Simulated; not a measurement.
# Mo2F11: the cost of one run

Program: an electronic-structure code. Level of theory: DFT PBE, plane waves, PAW, scalar-relativistic, no spin polarisation. These are calculated values, not measurements.

### Step 1. The system as given

The cell holds 13 atoms (F11Mo2): a = 6.461 Å, b = 6.461 Å, c = 6.461 Å, α = 90.00°, β = 90.00°, γ = 90.00°.

Coordinates:

```xyz
13
Lattice="6.4614 0.0000 0.0000 0.0000 6.4614 0.0000 0.0000 0.0000 6.4614" Properties=species:S:1:pos:R:3 pbc="T T T"
Mo    0.0000    0.0000    0.0000
F     0.0000    0.0000    4.5919
F     0.0000    0.0000    1.8695
F     1.8695    0.0000    0.0000
F     0.0000    4.5919    0.0000
F     0.0000    1.8695    0.0000
Mo    3.2307    3.2307    3.2307
F     3.2307    3.2307    1.3612
F     3.2307    3.2307    5.1002
F     5.1002    3.2307    3.2307
F     1.3612    3.2307    3.2307
F     3.2307    1.3612    3.2307
F     3.2307    5.1002    3.2307
```

### Step 2. Run 1

210 steps of 2 fs at constant energy, with velocities drawn for 1400 K.

Input file input.yaml:

```yaml
crystal:
  lattice:
    - [6.46138, 0.0, 0.0]
    - [0.0, 6.46138, 0.0]
    - [0.0, 0.0, 6.46138]
  atoms:
    - { symbol: Mo, position: [0.0, 0.0, 0.0] }
    - { symbol: F, position: [0.0, 0.0, 0.7106712] }
    - { symbol: F, position: [0.0, 0.0, 0.2893288] }
    - { symbol: F, position: [0.2893288, 0.0, 0.0] }
    - { symbol: F, position: [0.0, 0.7106712, 0.0] }
    - { symbol: F, position: [0.0, 0.2893288, 0.0] }
    - { symbol: Mo, position: [0.5, 0.5, 0.5] }
    - { symbol: F, position: [0.5, 0.5, 0.2106712] }
    - { symbol: F, position: [0.5, 0.5, 0.7893288] }
    - { symbol: F, position: [0.7893288, 0.5, 0.5] }
    - { symbol: F, position: [0.2106712, 0.5, 0.5] }
    - { symbol: F, position: [0.5, 0.2106712, 0.5] }
    - { symbol: F, position: [0.5, 0.7893288, 0.5] }
total_charge: 1
basis:
  ecutwfc: 420.0
kpoints:
  mp_grid: { grid: [2, 2, 2] }
hamiltonian:
  xc: pbe
scf:
  occupations: { method: fermi_dirac, width: 0.05 }
  lower_state_search: "off"
md:
  timestep: 2
  n_steps: 210
  ensemble: nve
  temperature: 1400.0
  initial_velocities: maxwell_boltzmann
  seed: 711804
```

The run is started by

```sh
$ dft run input.yaml --threads 1 --pin off --max-ram 3072MiB --backend cpu --events-out ev --progress --plain --runs-dir out
```

Q: Estimate wall time and peak memory on 1 thread of AMD EPYC 9B14 (Zen 4), shared host.

About 12 min, with a peak of 0.61 GiB.
